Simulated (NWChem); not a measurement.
```json
[
 {"": "A", "SMILES": "[OH][SnH]([Cl])[Cl]", "formula": "SnH2OCl2", "geometry optimised at": "PBE0/def2-SVP"},
 {"": "B", "SMILES": "CC[SiH2]F", "formula": "C2H7FSi", "geometry optimised at": "PBE-D3(BJ)/def2-SVP"},
 {"": "C", "SMILES": "[CH3][Cd][I]", "formula": "CH3CdI", "geometry optimised at": "PBE0/def2-SVP"},
 {"": "D", "SMILES": "C=[CH][AlH][NH2]", "formula": "C2H6AlN", "geometry optimised at": "B3LYP/6-31G* (spherical d)"}
]
```

Rank by dipole moment, lowest first, as NWChem gives it at r2SCAN/def2-SVP; def2 core potentials past Kr. Flexible species stand in one conformer each, which need not be the lowest.

A (1.03 D), D (1.29 D), B (1.81 D), C (2.88 D)
